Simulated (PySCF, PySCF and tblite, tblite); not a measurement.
# C10H15N: conformers and averaged spectra, part 3 of 3

PySCF and tblite. Atoms count from 0. The steps go on from the part before.

## (11) Single-point energy, conformer 3: PBE0/def2-SVP

Job settings and geometry (Å):

```
{"job": {"xc": "PBE0", "basis": "def2-SVP", "kind": "sp"}, "charge": 0, "multiplicity": 1}
C     -2.736512    -1.372844    -0.539796
C     -1.423504    -1.147468     0.206838
N     -0.615715    -0.106654    -0.400784
C     -1.238146     1.196825    -0.527705
C     -1.426325     1.912904     0.813838
C      0.761142    -0.139789    -0.182188
C      1.347797    -0.918180     0.820235
C      2.721617    -0.974998     0.966277
C      3.552939    -0.256193     0.127429
C      2.986736     0.521384    -0.869729
C      1.617616     0.577696    -1.025991
H     -3.181098    -2.307321    -0.206385
H     -3.451722    -0.576461    -0.352203
H     -2.551495    -1.438941    -1.608946
H     -0.842705    -2.070988     0.147993
H     -1.641209    -0.947248     1.267858
H     -2.203145     1.076918    -1.023134
H     -0.615687     1.818672    -1.171071
H     -2.112051     1.366360     1.456741
H     -0.469003     2.003717     1.323337
H     -1.830414     2.908613     0.649789
H      0.733059    -1.473731     1.511269
H      3.143566    -1.582681     1.754327
H      4.624963    -0.300769     0.246091
H      3.620540     1.083230    -1.541063
H      1.207711     1.170558    -1.829751
```

The log of the run:

```text
coarse grid: 21224 points
cycle   1  E = -443.8628521970  dE =  1.559e+00  |g| = 4.572e-01  |ddm| = 5.807e+00
cycle   2  E = -443.8619304484  dE =  9.217e-04  |g| = 4.817e-01  |ddm| = 1.228e+00
cycle   3  E = -443.9220780520  dE = -6.015e-02  |g| = 7.827e-02  |ddm| = 5.711e-01
cycle   4  E = -443.9230304504  dE = -9.524e-04  |g| = 5.085e-02  |ddm| = 1.620e-01
cycle   5  E = -443.9237336736  dE = -7.032e-04  |g| = 5.502e-03  |ddm| = 6.927e-02
cycle   6  E = -443.9237401596  dE = -6.486e-06  |g| = 2.262e-03  |ddm| = 9.428e-03
final grid: 203656 points
cycle   7  E = -443.9888832735  dE = -7.017e-05  |g| = 1.007e-02  |ddm| = 6.725e-02
cycle   8  E = -443.9888771279  dE =  6.146e-06  |g| = 1.119e-02  |ddm| = 2.540e-02
cycle   9  E = -443.9889103570  dE = -3.323e-05  |g| = 1.687e-03  |ddm| = 1.416e-02
cycle  10  E = -443.9889111517  dE = -7.947e-07  |g| = 4.315e-04  |ddm| = 2.532e-03
cycle  11  E = -443.9889111981  dE = -4.637e-08  |g| = 1.044e-04  |ddm| = 5.757e-04
cycle  12  E = -443.9889112002  dE = -2.117e-09  |g| = 4.406e-05  |ddm| = 1.791e-04
cycle  13  E = -443.9889112007  dE = -4.418e-10  |g| = 1.181e-05  |ddm| = 6.390e-05
converged SCF energy = -443.9889112007
```

Run time: 25 s. Hardware: 1 thread of Arm Neoverse V1, shared host; peak memory 0.9 GiB.

This run: HOMO -5.51 eV, LUMO 0.17 eV; dipole 1.45 D.

## (12) Shieldings, conformer 4: KT3/6-31G*

Job settings and geometry (Å):

```
{"job": {"xc": "KT3", "basis": "6-31G*", "kind": "nmr", "pop": false}, "charge": 0, "multiplicity": 1}
C     -2.699610    -1.281597     0.191981
C     -1.344269    -1.194582    -0.506353
N     -0.561826    -0.056093    -0.076670
C     -1.181590     1.245933    -0.225525
C     -1.764608     1.807943     1.073699
C      0.818224    -0.135182    -0.013683
C      1.542495    -1.219381    -0.524553
C      2.918078    -1.277678    -0.409610
C      3.625396    -0.258393     0.201990
C      2.926817     0.828715     0.698321
C      1.552090     0.891189     0.597501
H     -2.565065    -1.273930     1.270477
H     -3.354543    -0.462109    -0.089980
H     -3.185336    -2.213167    -0.089350
H     -1.500157    -1.179040    -1.598138
H     -0.790830    -2.098702    -0.251758
H     -1.978576     1.168059    -0.973064
H     -0.439386     1.949770    -0.616701
H     -1.007124     1.839455     1.851775
H     -2.130104     2.817982     0.902041
H     -2.588598     1.198563     1.431264
H      1.042136    -2.022775    -1.042026
H      3.443097    -2.129710    -0.818238
H      4.700325    -0.307773     0.286400
H      3.457831     1.638280     1.179015
H      1.044086     1.746836     1.011900
```

The log of the run:

```text
coarse grid: 21224 points
cycle   1  E = -452.1308487875  dE =  1.281e+00  |g| = 6.817e-01  |ddm| = 4.840e+00
cycle   2  E = -452.0278497687  dE =  1.030e-01  |g| = 9.189e-01  |ddm| = 2.067e+00
cycle   3  E = -452.2620719430  dE = -2.342e-01  |g| = 1.412e-01  |ddm| = 1.260e+00
cycle   4  E = -452.2662238017  dE = -4.152e-03  |g| = 7.338e-02  |ddm| = 2.555e-01
cycle   5  E = -452.2678176487  dE = -1.594e-03  |g| = 9.183e-03  |ddm| = 1.033e-01
cycle   6  E = -452.2678343648  dE = -1.672e-05  |g| = 5.129e-03  |ddm| = 1.620e-02
cycle   7  E = -452.2678406959  dE = -6.331e-06  |g| = 1.268e-03  |ddm| = 6.300e-03
final grid: 203656 points
cycle   8  E = -452.0711763089  dE = -2.312e-04  |g| = 3.835e-03  |ddm| = 7.857e-02
cycle   9  E = -452.0711629007  dE =  1.341e-05  |g| = 7.660e-03  |ddm| = 1.474e-02
cycle  10  E = -452.0711801868  dE = -1.729e-05  |g| = 1.324e-03  |ddm| = 1.044e-02
cycle  11  E = -452.0711806593  dE = -4.724e-07  |g| = 4.130e-04  |ddm| = 1.888e-03
cycle  12  E = -452.0711807004  dE = -4.114e-08  |g| = 1.546e-04  |ddm| = 5.831e-04
cycle  13  E = -452.0711807061  dE = -5.725e-09  |g| = 7.311e-05  |ddm| = 2.490e-04
cycle  14  E = -452.0711807076  dE = -1.470e-09  |g| = 1.855e-05  |ddm| = 1.003e-04
cycle  15  E = -452.0711807077  dE = -8.663e-11  |g| = 5.546e-06  |ddm| = 2.680e-05
converged SCF energy = -452.0711807077

GIAO shielding tensors (ppm)
atom      isotropic    diamagn.    paramagn.     s11        s22        s33       span
  0 C      174.379     250.407     -76.028    162.126    172.988    188.023     25.897
  1 C      148.416     246.465     -98.049    130.599    141.427    173.221     42.622
  2 N      185.382     325.975    -140.593    157.775    190.849    207.521     49.747
  3 C      144.276     247.320    -103.044    123.099    133.275    176.454     53.355
  4 C      172.840     251.021     -78.181    158.980    167.151    192.389     33.409
  5 C       62.160     250.179    -188.019      4.706     33.111    148.664    143.958
  6 C       96.187     262.419    -166.232     24.157     84.292    180.112    155.956
  7 C       81.061     255.175    -174.114     -6.161     71.814    177.529    183.690
  8 C       91.219     254.519    -163.300      9.884     82.412    181.360    171.476
  9 C       80.802     255.549    -174.747     -7.441     72.173    177.675    185.116
 10 C       94.567     262.779    -168.212     22.104     85.456    176.141    154.037
 11 H       31.188      31.850      -0.662     28.037     29.965     35.562      7.525
 12 H       31.079      31.972      -0.892     27.186     31.065     34.987      7.802
 13 H       31.349      30.195       1.155     26.815     29.137     38.097     11.282
 14 H       29.421      32.499      -3.078     24.475     28.885     34.904     10.429
 15 H       28.950      33.828      -4.878     22.101     31.460     33.291     11.190
 16 H       29.065      33.281      -4.216     25.071     28.803     33.319      8.247
 17 H       29.085      33.341      -4.255     25.876     29.144     32.236      6.360
 18 H       30.888      32.520      -1.632     26.203     31.196     35.265      9.061
 19 H       31.528      30.800       0.728     27.848     28.313     38.422     10.573
 20 H       31.174      32.366      -1.193     26.267     32.218     35.037      8.770
 21 H       26.307      35.055      -8.747     21.121     25.822     31.979     10.858
 22 H       25.697      28.399      -2.702     21.998     26.628     28.464      6.466
 23 H       26.184      26.384      -0.200     22.818     27.753     27.981      5.163
 24 H       25.654      28.828      -3.174     21.975     26.385     28.602      6.626
 25 H       26.064      35.736      -9.673     20.628     25.496     32.067     11.438
```

Wall time 64 s (1 thread of Arm Neoverse V1, shared host); peak memory 0.84 GiB.

This run: HOMO -4.25 eV, LUMO -0.33 eV; dipole 1.75 D.

## (13) Single-point energy, conformer 4: PBE0/def2-SVP

Changed since step 12:

```diff
@@ -1,2 +1,2 @@
-{"job": {"xc": "KT3", "basis": "6-31G*", "kind": "nmr", "pop": false}, "charge": 0, "multiplicity": 1}
+{"job": {"xc": "PBE0", "basis": "def2-SVP", "kind": "sp"}, "charge": 0, "multiplicity": 1}
 C     -2.699610    -1.281597     0.191981
```

The log of the run:

```text
coarse grid: 21224 points
cycle   1  E = -443.8617857821  dE =  1.577e+00  |g| = 4.647e-01  |ddm| = 5.815e+00
cycle   2  E = -443.8556768188  dE =  6.109e-03  |g| = 5.096e-01  |ddm| = 1.268e+00
cycle   3  E = -443.9224816218  dE = -6.680e-02  |g| = 9.216e-02  |ddm| = 6.132e-01
cycle   4  E = -443.9241268376  dE = -1.645e-03  |g| = 4.880e-02  |ddm| = 1.762e-01
cycle   5  E = -443.9247690830  dE = -6.422e-04  |g| = 5.841e-03  |ddm| = 6.714e-02
cycle   6  E = -443.9247764648  dE = -7.382e-06  |g| = 2.553e-03  |ddm| = 9.906e-03
final grid: 203656 points
cycle   7  E = -443.9896597294  dE = -8.699e-05  |g| = 1.042e-02  |ddm| = 7.906e-02
cycle   8  E = -443.9896521276  dE =  7.602e-06  |g| = 1.174e-02  |ddm| = 2.612e-02
cycle   9  E = -443.9896884629  dE = -3.634e-05  |g| = 1.862e-03  |ddm| = 1.468e-02
cycle  10  E = -443.9896894234  dE = -9.605e-07  |g| = 4.810e-04  |ddm| = 2.776e-03
cycle  11  E = -443.9896894802  dE = -5.685e-08  |g| = 1.332e-04  |ddm| = 6.662e-04
cycle  12  E = -443.9896894837  dE = -3.465e-09  |g| = 5.554e-05  |ddm| = 2.257e-04
cycle  13  E = -443.9896894844  dE = -7.069e-10  |g| = 1.309e-05  |ddm| = 7.633e-05
converged SCF energy = -443.9896894844
```

It took 25 s on 1 thread of Arm Neoverse V1, shared host; peak memory 0.94 GiB.

Key values: HOMO -5.44 eV, LUMO 0.21 eV; dipole 1.80 D.

## (14) The ensemble: properties at KT3/6-31G*

Job settings and geometry (Å):

```
{"job": {"study": "conf", "smiles": "CCN(CC)c1ccccc1", "search": {"seed": 2642, "n_embed": 150, "ff_keep": 22, "window": 3.0, "nmax": 10, "temps": [150, 200, 250, 298.15, 400], "t_ref": 298.15, "order": 0.002}, "level": {"nmr": {"xc": "KT3", "basis": "6-31G*"}, "sp": {"xc": "PBE0", "basis": "def2-SVP"}}, "kind": "conf"}, "charge": 0, "multiplicity": 1}
C     -1.312953     2.473441     0.624594
C     -1.570013     1.118548    -0.041197
N     -0.618573     0.109144     0.359440
C     -0.977392    -0.671856     1.519581
C     -1.770021    -1.932978     1.164367
C      0.557465    -0.095952    -0.322567
C      1.000272     0.799284    -1.307294
C      2.178233     0.583863    -1.993893
C      2.969177    -0.518999    -1.723963
C      2.550762    -1.409592    -0.751085
C      1.369119    -1.210622    -0.065964
H     -0.320256     2.838957     0.375570
H     -2.049588     3.200639     0.292207
H     -1.379163     2.382416     1.706447
H     -1.552544     1.226247    -1.128645
H     -2.570590     0.769582     0.232250
H     -1.582858    -0.042103     2.178783
H     -0.073774    -0.941064     2.072093
H     -1.192240    -2.573469     0.503377
H     -2.015094    -2.487707     2.066564
H     -2.695382    -1.669225     0.657287
H      0.430115     1.683523    -1.542181
H      2.484229     1.296164    -2.747411
H      3.891822    -0.680656    -2.260140
H      3.148723    -2.281232    -0.524288
H      1.079475    -1.943739     0.669342
```

The log of the run:

```text
conformer  sym    E(xTB)   E(DFT)   G(298.15 K)  weight  dipole/D
    1     C2      0.000    0.000    0.000   0.6260    2.062
    2     C1      0.481    0.593    0.336   0.3550    1.951
    3     C1      2.648    3.129    2.560   0.0083    1.451
    4     C1      2.469    2.679    2.409   0.0107    1.799

mean shielding (ppm) by class
class atoms           150 K      200 K      250 K   298.15 K      400 K
  0 C  0,4          179.453    179.279    179.136    179.018    178.807
  1 C  1,3          147.972    147.709    147.513    147.379    147.213
  2 N  2            187.195    187.159    187.131    187.112    187.085
  3 C  5             67.379     67.446      67.47     67.451     67.304
  4 C  6,10          97.848      97.65     97.482     97.334     97.037
  5 C  7,9           80.557     80.555     80.556     80.559     80.572
  6 C  8             92.716     92.689      92.66     92.626     92.537
  7 H  11,12,13      31.409     31.401     31.395      31.39     31.382
  8 H  14,15,16      29.017     29.003     28.993     28.986      28.98
  9 H  21,25         26.296     26.291     26.286     26.281     26.271
 10 H  22,24         25.676     25.673      25.67     25.669     25.666
 11 H  23            26.263      26.26     26.257     26.254     26.248
```

The search (ETKDG and KDG, MMFF94s, GFN2-xTB) embedded 150 structures, kept 5 distinct ones after the force field and 4 after xTB; 4 were carried on (window 3.0 kcal/mol at the search's own energies). Energies: PBE0/def2-SVP with D3(BJ).

Conformer by conformer (298 K):

```tsv
no.	group	mirror pair	ΔE xTB	ΔE DFT	ΔG	weight (%)	μ (D)	C0–C1–N2–C3 (°)	C1–N2–C3–C4 (°)	C1–N2–C5–C6 (°)	A, B, C (GHz)
1	C2	yes	0.00	0.00	0.00	62.6	2.06	90	90	10	1.71, 0.83, 0.60
2	C1	yes	0.48	0.59	0.34	35.5	1.95	-80	103	-6	1.82, 0.83, 0.64
3	C1	yes	2.65	3.13	2.56	0.8	1.45	57	70	-15	2.03, 0.71, 0.62
4	C1	yes	2.47	2.68	2.41	1.1	1.80	-57	101	9	2.08, 0.73, 0.57
```

Energies in kcal/mol. ΔG holds xTB vibrations and rotation, symmetry numbers and mirror pairs.

Weights (%) by temperature:

```tsv
no.	150 K	200 K	250 K	298 K	400 K
1	84.1	75.1	68.0	62.6	53.9
2	15.9	24.7	31.1	35.5	40.6
4	0.0	0.1	0.5	1.1	3.0
3	0.0	0.1	0.3	0.8	2.5
```

Other ways of weighting, at the same temperature:

```tsv
scheme	1	2	4	3	mean μ (D)
DFT free energy	63	36	1	1	2.02
DFT energy, symmetry counted	57	42	1	1	2.01
DFT energy alone	72	27	1	0	2.03
xTB energy, symmetry counted	52	46	2	1	2.00
xTB free energy	58	39	1	2	2.00
lowest conformer only	100	0	0	0	2.06
equal weights	25	25	25	25	1.82
conformers found from three starts alone	0	100	0	0	1.95
```

Shifts against references run at the same level (¹H TMS 32.56, ¹⁵N NH3 255.2, ¹³C TMS 193.0 ppm of shielding), by class of atoms, at 298 K:

```tsv
atoms	environment	no. 1	no. 2	no. 4	average
C5	aromatic carbon bearing nitrogen	125.8	124.9	130.9	125.6
C7, C9	aromatic CH	112.5	112.5	112.1	112.5
C8	aromatic CH	100.3	100.5	101.8	100.4
C6, C10	aromatic CH	94.8	97.0	97.7	95.7
C1, C3	sp3 CH2 bonded to N	44.6	47.6	46.7	45.7
C0, C4	methyl carbon	13.3	15.2	19.4	14.0
H22, H24	hydrogen on an aromatic CH	6.88	6.91	6.89	6.89
H23	hydrogen on an aromatic CH	6.29	6.33	6.38	6.31
H21, H25	hydrogen on an aromatic CH	6.26	6.31	6.38	6.28
H14, H15, H16, H17	hydrogen on an sp3 CH2 bonded to N	3.52	3.68	3.43	3.57
H11, H12, H13 and 3 more	hydrogen on a methyl carbon	1.14	1.22	1.36	1.17
N2	aniline-type nitrogen	67.9	68.3	69.8	68.0
```

Effective distances for nuclear Overhauser effects, ⟨r⁻⁶⟩^(−1/6) over all pairs of two classes (Å): H22···H23 2.48; H14···H21 2.58; H21···H22 2.70; H11···H14 2.83; H11···H21 3.11.

## (15) Outcome

This closing draws on all 3 parts.

| quantity | value |
| --- | --- |
| conformers | 4; the first in weight is no. 1 (C2), 63 % at 298 K |
| root-mean-square dipole | 2.02 D |
| averaged ¹³C shifts (KT3/6-31G*) | 125.6, 112.5, 100.4, 95.7, 45.7, 14.0 ppm |
| averaged ¹H shifts (KT3/6-31G*) | 6.89, 6.31, 6.28, 3.57, 1.17 ppm |

What this shows: At 298 K conformer 1 holds 63 % of the ensemble (84 % at 150 K, 54 % at 400 K). Among conformers over 5 %, C1, C3 differ by 3.0 ppm, while the average moves by 0.8 ppm from 150 to 400 K.
